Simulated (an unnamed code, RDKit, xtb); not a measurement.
**C2H8AlClSi: ranking a sample of isomers**

Which of a sample of isomers of C2H8AlClSi is the most stable in the gas at 298.15 K, and what are its properties? The sample is small against all isomers, and the most stable one of this formula need not be in it.

Plan: many cheap relaxations first (GFN2-xTB), then density-functional screening, relaxation at PBE-D3(BJ)/def2-SVP, vibrations (at GFN2-xTB) and a final energy. The numbers are computed, not measured.

2 further runs of the same task are left out: 2 set aside as unsound or not needed.

## (1) Possible bonding patterns

Isomers were taken from a list of plausible structures; this is a sample, not all of them. That gives 4 candidates.

```csv
label,SMILES,spin
c123,[SiH3][CH2][AlH][CH2]Cl,singlet
c228,[CH3][AlH][C@@H]([SiH3])Cl,singlet
c331,[CH3][Al]([Cl])[CH2][SiH3],singlet
c874,[CH3][Al]([SiH3])[CH2]Cl,singlet
```

Candidates are built by distance geometry, with a force field where one applies, in up to four conformers (letters a to d).

## (2) First filter: tight binding

All 13 starts are relaxed the same way. One of them, c331a (taken from a list of positional isomers, embedded by distance geometry and UFF), in full:

File start.xyz:

```xyz
13
c331a
C     -2.410544     1.629299    -0.553403
C     -0.440827    -0.454487     1.349567
Al    -1.424789     1.234699     1.153376
Cl    -1.368626     2.820154     2.738105
Si     0.818776    -0.614303     0.019433
H     -1.710241     1.554337    -1.419980
H     -3.189453     0.841240    -0.703280
H     -2.882769     2.595996    -0.532827
H     -1.190286    -1.296957     1.283013
H      0.028177    -0.474974     2.360743
H      0.183889    -0.633669    -1.236453
H      1.750212     0.489700     0.057471
H      1.540621    -1.900987     0.211177
```

Launch:

```sh
$ xtb start.xyz --gfn 2 --opt
```

What it wrote, shortened:

```text
* xtb version 6.7.1
[...]
          :  # basis functions                  46          :
[...]
          :  # electrons                        30          :
[...]
          :  Hamiltonian                  GFN2-xTB          :
[...]
          :  net charge                          0          :
          :  unpaired electrons                  0          :
[...]
   *** convergence criteria satisfied after 15 iterations ***
[...]
   *** GEOMETRY OPTIMIZATION CONVERGED AFTER 46 ITERATIONS ***
[...]
   *** convergence criteria satisfied after 3 iterations ***
[...]
         ::                     SUMMARY                     ::
         :::::::::::::::::::::::::::::::::::::::::::::::::::::
         :: total energy             -15.751527153693 Eh    ::
         :: gradient norm              0.000914701364 Eh/a0 ::
         :: HOMO-LUMO gap              4.108669793397 eV    ::
         ::.................................................::
         :: SCC energy               -15.901683237506 Eh    ::
         :: -> isotropic ES            0.042925644725 Eh    ::
         :: -> anisotropic ES          0.004932015391 Eh    ::
         :: -> anisotropic XC          0.000748611319 Eh    ::
         :: -> dispersion             -0.008307286808 Eh    ::
         :: repulsion energy           0.150156083813 Eh    ::
         :: add. restraining           0.000000000000 Eh    ::
         :: total charge              -0.000000000000 e     ::
         :::::::::::::::::::::::::::::::::::::::::::::::::::::
[...]
        15        2.0000           -0.3714212             -10.1069 (HOMO)
        16                         -0.2204303              -5.9982 (LUMO)
[...]
     #   Z          covCN         q      C6AA      α(0)
     1   6 C        3.608    -0.216    25.426     7.284
     2   6 C        3.558    -0.253    26.757     7.547
     3  13 Al       2.522     0.290    96.995    20.212
     4  17 Cl       0.769    -0.202   105.339    15.700
     5  14 Si       3.706     0.453    98.305    18.987
     6   1 H        0.924     0.051     2.303     2.373
     7   1 H        0.924     0.051     2.306     2.375
     8   1 H        0.924     0.064     2.149     2.292
     9   1 H        0.924     0.041     2.433     2.439
    10   1 H        0.924     0.044     2.391     2.418
    11   1 H        0.917    -0.107     5.806     3.769
    12   1 H        0.917    -0.111     5.985     3.826
    13   1 H        0.917    -0.106     5.784     3.762
[...]
     #   Z sym  total        # sym  WBO       # sym  WBO       # sym  WBO
 ---------------------------------------------------------------------------
     1   6 C    3.931 --     3 Al   1.021     6 H    0.931     7 H    0.928
                             8 H    0.923
     2   6 C    3.932 --     3 Al   1.000     9 H    0.919    10 H    0.917
                             5 Si   0.890
     3  13 Al   3.728 --     4 Cl   1.284     1 C    1.021     2 C    1.000
     4  17 Cl   1.399 --     3 Al   1.284
     5  14 Si   3.645 --    13 H    0.892    11 H    0.891     2 C    0.890
                            12 H    0.889
     6   1 H    0.997 --     1 C    0.931
     7   1 H    0.997 --     1 C    0.928
     8   1 H    0.996 --     1 C    0.923
     9   1 H    0.998 --     2 C    0.919
    10   1 H    0.998 --     2 C    0.917
[...]
molecular dipole:
                 x           y           z       tot (Debye)
 q only:        0.294      -0.325      -0.624
   full:        0.151      -0.218      -0.444       1.314
molecular quadrupole (traceless):
[...]
          | TOTAL ENERGY              -15.751527153693 Eh   |
          | GRADIENT NORM               0.000914701364 Eh/α |
          | HOMO-LUMO GAP               4.108669793397 eV   |
           -------------------------------------------------
[...]
```

## (3) The minima found

13 of the 13 relaxations converged; 1 ended on a minimum already found. 12 distinct structures remain:

```csv
label,start,SMILES after,spin,energy (kcal/mol),note
c331a,drawn,[CH3][Al]([Cl])[CH2][SiH3],singlet,0.0,
c331b,drawn,[CH3][Al]([Cl])[CH2][SiH3],singlet,0.4,
c228d,drawn,[CH3][AlH]1[Cl][CH]1[SiH3] ‡,singlet,38.8,bonds changed
c228b,drawn,[CH3][AlH]1[Cl][CH]1[SiH3] ‡,singlet,38.9,bonds changed
c228a,drawn,[CH3][AlH]1[Cl][CH]1[SiH3] ‡,singlet,39.1,bonds changed
c123a,drawn,[SiH3][CH2][AlH]1[CH2][Cl]1 ‡,singlet,41.1,bonds changed
c123b,drawn,[SiH3][CH2][AlH]1[CH2][Cl]1 ‡,singlet,41.3,bonds changed
c123d,drawn,[SiH3][CH2][AlH]1[CH2][Cl]1 ‡,singlet,41.4,bonds changed
c123c,drawn,[SiH3][CH2][AlH]1[CH2][Cl]1 ‡,singlet,41.4,bonds changed
c874a,drawn,[CH3][Al]1([SiH3])[CH2][Cl]1 ‡,singlet,49.4,bonds changed
c874c,drawn,[CH3][Al]1([SiH3])[CH2][Cl]1 ‡,singlet,49.5,bonds changed
c874b,drawn,[CH3][Al]1([SiH3])[CH2][Cl]1 ‡,singlet,55.4,bonds changed
```

‡ marks the bonded skeleton alone, with all bonds drawn single: no Lewis structure was assigned that passes a check against the bond lengths.

## (4) Single points on the low minima

A choice of the minima (the low ones first, few conformers of a pattern, up to a cap) and the lowest that fell apart get a single point at r2SCAN-D4/def2-SVP on the tight-binding geometry, and one at HF/STO-3G for comparison. The lowest singlets are also tried as triplets at the same geometry (label ending in t). The first, c331a:

File input.yaml:

```yaml
crystal:
  periodic: [false, false, false]
  atoms:
    - {symbol: C, position_ang: [-2.165934, 1.840196, -0.513353]}
    - {symbol: C, position_ang: [-0.221454, -0.289086, 1.475957]}
    - {symbol: Al, position_ang: [-1.554449, 1.181387, 1.266237]}
    - {symbol: Cl, position_ang: [-2.345163, 2.059037, 2.926388]}
    - {symbol: Si, position_ang: [0.588953, -0.833484, -0.153868]}
    - {symbol: H, position_ang: [-1.335147, 2.108580, -1.170711]}
    - {symbol: H, position_ang: [-2.740820, 1.082710, -1.053656]}
    - {symbol: H, position_ang: [-2.809065, 2.721635, -0.423984]}
    - {symbol: H, position_ang: [-0.699720, -1.159657, 1.940702]}
    - {symbol: H, position_ang: [0.560685, 0.017580, 2.181844]}
    - {symbol: H, position_ang: [-0.429951, -1.322810, -1.088793]}
    - {symbol: H, position_ang: [1.303617, 0.297795, -0.756821]}
    - {symbol: H, position_ang: [1.552588, -1.913835, 0.096999]}
basis:
  gaussian:
    orbitals: def2-SVP
hamiltonian:
  xc: r2scan
  dispersion: d4
scf:
  lower_state_search: "off"
output: {orbitals: {seedname: orbitals}}
```

Launch:

```sh
$ dft run input.yaml --threads 2 --pin off --max-ram 5220MiB --events-out events.jsonl --progress --plain --runs-dir runs
```

What it wrote, shortened:

```text
Warning: RAYON_NUM_THREADS=2 ignored (pool sized by the plan → 2); use --threads N
Functional definition: r2SCAN
  name "r2SCAN"
[...]
1364 factors; their error is unknown
[...]
mean field -29190.38795418 eV, -1072.7269713604 hartree, gradient 5.4e-6 eV, S^2 0.000000; 0 other end points of the search recorded, 0 dependent functions left out
reference -29190.38796650 eV, -1072.7269718132 hartree; 32, 32 occupied and 90, 90 virtual orbitals, 1364 factors
Total energy: -29190.46557647 eV, -1072.7298239272 hartree
Checks for a lower state left out: stability, starts, cluster_reference, orbital_swaps, neighbouring_geometries, increment
```

It took 2.4 s on 2 threads of Intel Xeon Platinum 8259CL at 2.50GHz (Skylake/Cascade Lake), shared host; peak memory 0.17 GiB.

Relative energies in kcal/mol, each column from its lowest structure that stays in one piece:

```csv
label,SMILES,spin,GFN2-xTB,HF/STO-3G,r2SCAN-D4/def2-SVP
c331b,[CH3][Al]([Cl])[CH2][SiH3],singlet,0.4,0.0,0.0
c331a,[CH3][Al]([Cl])[CH2][SiH3],singlet,0.0,0.2,0.3
c228a,[CH3][AlH]1[Cl][CH]1[SiH3] ‡,singlet,39.1,71.5,61.2
c228d,[CH3][AlH]1[Cl][CH]1[SiH3] ‡,singlet,38.8,71.4,61.5
c228b,[CH3][AlH]1[Cl][CH]1[SiH3] ‡,singlet,38.9,72.0,61.7
c331bt,[CH3][Al]([Cl])[CH2][SiH3],triplet,–,–,116.1
c228at,[CH3][AlH]1[Cl][CH]1[SiH3] ‡,triplet,–,–,170.6
```

‡ marks the bonded skeleton alone, with all bonds drawn single: no Lewis structure was assigned that passes a check against the bond lengths.

## (5) Third filter: density-functional geometries

The first, c331b:

File input.yaml:

```yaml
crystal:
  periodic: [false, false, false]
  atoms:
    - {symbol: C, position_ang: [0.049399, 0.368575, -1.805574]}
    - {symbol: C, position_ang: [-1.175790, 1.549433, 1.268673]}
    - {symbol: Al, position_ang: [-0.028737, 1.733061, -0.353498]}
    - {symbol: Cl, position_ang: [1.112420, 3.410838, -0.527768]}
    - {symbol: Si, position_ang: [-2.555143, 2.854589, 1.422041]}
    - {symbol: H, position_ang: [0.444028, -0.587973, -1.449833]}
    - {symbol: H, position_ang: [0.696180, 0.695238, -2.627101]}
    - {symbol: H, position_ang: [-0.931878, 0.148316, -2.234113]}
    - {symbol: H, position_ang: [-0.561256, 1.614567, 2.175744]}
    - {symbol: H, position_ang: [-1.631813, 0.554135, 1.281031]}
    - {symbol: H, position_ang: [-3.412639, 2.795081, 0.230183]}
    - {symbol: H, position_ang: [-3.377271, 2.581839, 2.608447]}
    - {symbol: H, position_ang: [-1.988803, 4.200908, 1.542239]}
basis:
  gaussian: {orbitals: def2-SVP}
hamiltonian: {xc: {name: PBE}, dispersion: d3bj}
scf: {lower_state_search: off}
relax: {f_tol: 0.006}
```

Launch:

```sh
$ dft run input.yaml --threads 2 --pin off --max-ram 5220MiB --events-out events.jsonl --progress --plain --runs-dir runs
```

What it wrote, shortened:

```text
Warning: RAYON_NUM_THREADS=2 ignored (pool sized by the plan → 2); use --threads N
[...]
Functional definition: PBE
  name "PBE"
[...]
1364 factors; their error is unknown
[...]
mean field -29177.47765459 eV, -1072.2525266013 hartree, gradient 4.5e-6 eV, S^2 0.000000; 0 other end points of the search recorded, 0 dependent functions left out
[...]
reference -29177.47769759 eV, -1072.2525281816 hartree; 32, 32 occupied and 90, 90 virtual orbitals, 1364 factors
relax step   1: F+E_penalty+E_count = -29177.77412203 eV  Δ(F+E_penalty+E_count) = +0.000e0 eV  max|allowed force component| = 1.832e0 eV/Å  Δτ_max = 0.0000 Å  (17 SCF iters, accepted)
[...]
relax step   9: F+E_penalty+E_count = -29177.94868147 eV  Δ(F+E_penalty+E_count) = -1.008e-3 eV  max|allowed force component| = 4.719e-2 eV/Å  Δτ_max = 0.0204 Å  (20 SCF iters, accepted)
[...]
Atom 4 at    -2.572387     2.674011     1.205026 Å, force    -0.000625     0.000056    -0.000060 eV/Å
Atom 5 at     0.428127    -0.345378    -1.772788 Å, force    -0.002515     0.005845     0.000110 eV/Å
Atom 6 at     0.109404     1.146494    -2.694626 Å, force    -0.002530    -0.003359     0.003686 eV/Å
Atom 7 at    -1.245569     0.279162    -1.883515 Å, force     0.005128     0.001448     0.000074 eV/Å
Atom 8 at    -0.466256     1.965400     2.305240 Å, force     0.000202     0.000031    -0.000155 eV/Å
Atom 9 at    -1.359901     0.565415     1.609344 Å, force    -0.000079     0.000354    -0.000206 eV/Å
Atom 10 at    -3.371125     2.196756     0.017798 Å, force     0.000111     0.000387    -0.000054 eV/Å
Atom 11 at    -3.473459     2.638717     2.412403 Å, force    -0.000075     0.000139     0.000095 eV/Å
Atom 12 at    -2.190445     4.109045     0.947916 Å, force     0.000149    -0.000456     0.000150 eV/Å
Dipole moment:    -0.163781    -0.347765     0.013660 e Å
Checks for a lower state left out: stability, starts, cluster_reference, orbital_swaps, neighbouring_geometries, increment
```

Wall time 84 s (2 threads of Intel Xeon Platinum 8259CL at 2.50GHz (Skylake/Cascade Lake), shared host); peak memory 0.17 GiB.

Energy change by step (eV): 0.0000, -0.1595, -0.1695, -0.1701, -0.1706, -0.1717, -0.1719, -0.1736, -0.1746, -0.1750, -0.1764, -0.1771, -0.1784, -0.1790, -0.1796, -0.1798, -0.1800, -0.1802, -0.1803, -0.1804, -0.1804, -0.1805, -0.1803, -0.1805, -0.1799, -0.1806, -0.1806, -0.1806, -0.1807, -0.1807.

After the run. Bond lengths: C1–Al3 1.953 Å, C2–Al3 1.956 Å, Al3–Cl4 2.132 Å, C2–Si5 1.889 Å, C1–H6 1.112 Å, C1–H7 1.109 Å, C1–H8 1.110 Å, C2–H9 1.111 Å, C2–H10 1.113 Å, Si5–H11 1.508 Å, Si5–H12 1.507 Å, Si5–H13 1.507 Å. Some angles: C1–Al3–C2 124.7°, C1–Al3–Cl4 118.2°, C2–Al3–Cl4 117.1°, Al3–C2–Si5 113.1°, Al3–C1–H6 110.2°, Al3–C1–H7 111.7°, Al3–C1–H8 112.0°, Al3–C2–H9 110.1°, Al3–C2–H10 108.9°, Si5–C2–H9 108.7°.

## (6) The relaxed candidates

```csv
label,spin,r2SCAN-D4/def2-SVP (kcal/mol),"PBE-D3(BJ)/def2-SVP, relaxed (kcal/mol)",time
c331b,singlet,0.0,0.0,84 s
c228a,singlet,61.2,55.6,24 s
c228d,singlet,61.5,55.8,56 s
```

c331b: Bond lengths: C1–Al3 1.953 Å, C2–Al3 1.956 Å, Al3–Cl4 2.132 Å, C2–Si5 1.889 Å, C1–H6 1.112 Å, C1–H7 1.109 Å, C1–H8 1.110 Å, C2–H9 1.111 Å, C2–H10 1.113 Å, Si5–H11 1.508 Å, Si5–H12 1.507 Å, Si5–H13 1.507 Å. Some angles: C1–Al3–C2 124.7°, C1–Al3–Cl4 118.2°, C2–Al3–Cl4 117.1°, Al3–C2–Si5 113.1°, Al3–C1–H6 110.2°, Al3–C1–H7 111.7°, Al3–C1–H8 112.0°, Al3–C2–H9 110.1°, Al3–C2–H10 108.9°, Si5–C2–H9 108.7°.

c228a: Bond lengths: C1–Al3 1.961 Å, C2–Al3 1.993 Å, C2–Cl4 1.902 Å, C2–Si5 1.886 Å, C1–H6 1.110 Å, C1–H7 1.112 Å, C1–H8 1.109 Å, Al3–H9 1.599 Å, C2–H10 1.108 Å, Si5–H11 1.507 Å, Si5–H12 1.502 Å, Si5–H13 1.506 Å. Some angles: C1–Al3–C2 119.5°, Al3–C2–Cl4 80.2°, Al3–C2–Si5 124.3°, Cl4–C2–Si5 109.5°, C1–Al3–H9 124.6°, C2–Al3–H9 115.8°, Al3–C1–H6 111.6°, Al3–C1–H7 110.7°, Al3–C1–H8 112.3°, Al3–C2–H10 116.5°.

c228d: Bond lengths: C1–Al3 1.962 Å, C2–Al3 1.992 Å, C2–Cl4 1.903 Å, C2–Si5 1.886 Å, C1–H6 1.110 Å, C1–H7 1.109 Å, C1–H8 1.112 Å, Al3–H9 1.598 Å, C2–H10 1.108 Å, Si5–H11 1.507 Å, Si5–H12 1.506 Å, Si5–H13 1.502 Å. Some angles: C1–Al3–C2 119.2°, Al3–C2–Cl4 80.2°, Al3–C2–Si5 123.3°, Cl4–C2–Si5 109.4°, C1–Al3–H9 124.8°, C2–Al3–H9 115.9°, Al3–C1–H6 111.7°, Al3–C1–H7 112.2°, Al3–C1–H8 110.6°, Al3–C2–H10 117.1°.

## (7) Vibrations and thermal terms

The lowest few in one piece go on as finalists. In this search the thermal terms come from GFN2-xTB at its own nearest minimum. The first, c331b:

File start.xyz:

```xyz
13
c331b
C     -0.183110     0.583397    -1.784642
C     -1.026532     1.609165     1.414778
Al     0.133663     1.621573    -0.160483
Cl     1.856285     2.874851    -0.085981
Si    -2.572387     2.674011     1.205026
H      0.428127    -0.345378    -1.772788
H      0.109404     1.146494    -2.694626
H     -1.245569     0.279162    -1.883515
H     -0.466256     1.965400     2.305240
H     -1.359901     0.565415     1.609344
H     -3.371125     2.196756     0.017798
H     -3.473459     2.638717     2.412403
H     -2.190445     4.109045     0.947916
```

Launch:

```sh
$ xtb start.xyz --gfn 2 --ohess tight
```

What it wrote, shortened:

```text
* xtb version 6.7.1
[...]
          :  # basis functions                  46          :
[...]
          :  # electrons                        30          :
[...]
          :  Hamiltonian                  GFN2-xTB          :
[...]
          :  net charge                          0          :
          :  unpaired electrons                  0          :
[...]
   *** convergence criteria satisfied after 15 iterations ***
[...]
   *** GEOMETRY OPTIMIZATION CONVERGED AFTER 26 ITERATIONS ***
[...]
   *** convergence criteria satisfied after 3 iterations ***
[...]
         ::                     SUMMARY                     ::
         :::::::::::::::::::::::::::::::::::::::::::::::::::::
         :: total energy             -15.750993483651 Eh    ::
         :: gradient norm              0.000207142234 Eh/a0 ::
         :: HOMO-LUMO gap              4.044040469826 eV    ::
         ::.................................................::
         :: SCC energy               -15.900960987769 Eh    ::
         :: -> isotropic ES            0.043593720786 Eh    ::
         :: -> anisotropic ES          0.004712264725 Eh    ::
         :: -> anisotropic XC          0.000780254283 Eh    ::
         :: -> dispersion             -0.008172852285 Eh    ::
         :: repulsion energy           0.149967504119 Eh    ::
         :: add. restraining           0.000000000000 Eh    ::
         :: total charge               0.000000000000 e     ::
         :::::::::::::::::::::::::::::::::::::::::::::::::::::
[...]
        15        2.0000           -0.3714196             -10.1068 (HOMO)
        16                         -0.2228038              -6.0628 (LUMO)
[...]
molecular dipole:
                 x           y           z       tot (Debye)
 q only:       -0.578      -0.421      -0.025
   full:       -0.359      -0.572      -0.075       1.727
molecular quadrupole (traceless):
[...]
          | TOTAL ENERGY              -15.750993483657 Eh   |
          | TOTAL ENTHALPY            -15.655594969717 Eh   |
          | TOTAL FREE ENERGY         -15.703304418255 Eh   |
          | GRADIENT NORM               0.000207079016 Eh/α |
[...]
```

Hardware: 2 threads of Intel Xeon Platinum 8259CL at 2.50GHz (Skylake/Cascade Lake), shared host.

## (8) Thermal terms of the finalists

As xtb prints them, at 298.15 K, with its own treatment of low modes:

```csv
label,SMILES,spin,lowest mode (cm⁻¹),zero-point (kcal/mol),G − E (kcal/mol)
c331b,[CH3][Al]([Cl])[CH2][SiH3],singlet,6i,52.9,29.9
c228a,[CH3][AlH]1[Cl][CH]1[SiH3] ‡,singlet,50i,50.5,29.3
c228d,[CH3][AlH]1[Cl][CH]1[SiH3] ‡,singlet,57i,50.5,29.2
```

‡ marks the bonded skeleton alone, with all bonds drawn single: no Lewis structure was assigned that passes a check against the bond lengths.

c331b, c228a, c228d keep an imaginary mode, so the thermal terms were not taken at a true minimum.

## (9) The final energy

Each finalist gets a single point at CCSD(T)/def2-SVP + MP2/def2-TZVPP - MP2/def2-SVP.

c331b, CCSD(T)/def2-SVP:

File input.yaml:

```yaml
crystal:
  periodic: [false, false, false]
  atoms:
    - {symbol: C, position_ang: [-0.183110, 0.583397, -1.784642]}
    - {symbol: C, position_ang: [-1.026532, 1.609165, 1.414778]}
    - {symbol: Al, position_ang: [0.133663, 1.621573, -0.160483]}
    - {symbol: Cl, position_ang: [1.856285, 2.874851, -0.085981]}
    - {symbol: Si, position_ang: [-2.572387, 2.674011, 1.205026]}
    - {symbol: H, position_ang: [0.428127, -0.345378, -1.772788]}
    - {symbol: H, position_ang: [0.109404, 1.146494, -2.694626]}
    - {symbol: H, position_ang: [-1.245569, 0.279162, -1.883515]}
    - {symbol: H, position_ang: [-0.466256, 1.965400, 2.305240]}
    - {symbol: H, position_ang: [-1.359901, 0.565415, 1.609344]}
    - {symbol: H, position_ang: [-3.371125, 2.196756, 0.017798]}
    - {symbol: H, position_ang: [-3.473459, 2.638717, 2.412403]}
    - {symbol: H, position_ang: [-2.190445, 4.109045, 0.947916]}
basis:
  gaussian:
    orbitals: def2-SVP
correlation:
  method: ccsd_t
  frozen_orbitals: {Al: 5, C: 1, Cl: 5, Si: 5, H: 0}
```

Launch:

```sh
$ dft run input.yaml --threads 2 --pin off --max-ram 5220MiB --events-out events.jsonl --progress --plain --runs-dir runs
```

What it wrote, shortened:

```text
Warning: RAYON_NUM_THREADS=2 ignored (pool sized by the plan → 2); use --threads N
Functional definition: HF
  name "HF"
[...]
1192 factors; integrals over basis functions are off by at most 1.2e-3 eV
[...]
mean field -29128.96660048 eV, -1070.4697782449 hartree, gradient 1.5e-6 eV, S^2 0.000000; 0 other end points of the search recorded, 0 dependent functions left out
17 core orbitals not correlated: weight in the atoms' cores, before any rotation towards them, 1.000 or more for the frozen orbitals, at most 0.000 for the correlated occupied ones
reference -29128.96660048 eV, -1070.4697782449 hartree; 15, 15 occupied and 90, 90 virtual orbitals, 1192 factors
second order -15.90400500 eV of doubles, -0.00000000 eV of singles
cycle   1  -17.25229117 eV  change    -1.3e0 eV  update   8.8e-2
[...]
cycle   8  -17.79281537 eV  change   -1.6e-5 eV  update   2.9e-5
perturbative correction -0.47220918 eV, -0.0173533674 hartree
Total energy: -29147.23162503 eV, -1071.1410055166 hartree
```

Run time: 13 s. Hardware: 2 threads of Intel Xeon Platinum 8259CL at 2.50GHz (Skylake/Cascade Lake), shared host; peak memory 0.61 GiB.

(Part 1 of 2 ends here.)
